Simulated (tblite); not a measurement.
# C4H11F3N2Si: the cost of one run

Computed with tblite 0.8.0 and PySCF 2.14.0, with density-fitted response routines of our own, on a single molecule in the gas phase. Atoms are numbered from 0 throughout.

## 1. The starting structure

21 atoms, charge 0, multiplicity 1; geometry from: force field or distance geometry start.

Bonds of the start (Å): C0–N1 1.43, N1–Si2 1.78, Si2–C3 1.86, Si2–N4 1.76, N4–C5 1.44, C5–C6 1.48, C6–F7 1.38, C6–F8 1.40, C6–F9 1.40, C0–H10 1.10, C0–H11 1.11, C0–H12 1.12, N1–H13 1.03, Si2–H14 1.47, C3–H15 1.09, C3–H16 1.13, C3–H17 1.10, N4–H18 1.03, C5–H19 1.13, C5–H20 1.12.

## 2. Optimising the geometry with GFN2-xTB

Job settings and geometry (Å):

```
{"job": {"kind": "relax", "xc": "GFN2-xTB", "basis": "xTB"}, "charge": 0, "multiplicity": 1}
C      2.822600    -0.811200    -0.085500
N      2.071300    -0.327100     1.034100
Si     0.368200     0.055700     0.696800
C      0.103100     1.869100     0.363000
N     -0.299300    -0.892800    -0.623200
C     -1.600800    -0.414200    -1.003900
C     -2.678600    -0.577000     0.001600
F     -2.417200     0.077900     1.182300
F     -3.891500    -0.061300    -0.461700
F     -2.894800    -1.929900     0.297600
H      2.221200    -1.243700    -0.901100
H      3.474300    -0.039200    -0.533200
H      3.519900    -1.592600     0.301900
H      2.553500     0.496000     1.426000
H     -0.369100    -0.282700     1.926500
H      0.738400     2.240300    -0.442700
H      0.340700     2.413500     1.320800
H     -0.963200     2.041800     0.156400
H      0.309800    -0.806700    -1.453900
H     -1.928600    -0.880900    -1.975300
H     -1.488700     0.681700    -1.227200
```

Run with:

```
OMP_NUM_THREADS=1 python probes_run.py task.json out
```

One launch serves the whole session: the jobs run in the order shown.

Q: Estimate the wall time of this first job on 1 thread of Intel Xeon Platinum 8259CL at 2.50GHz, shared host.

About 3 s.
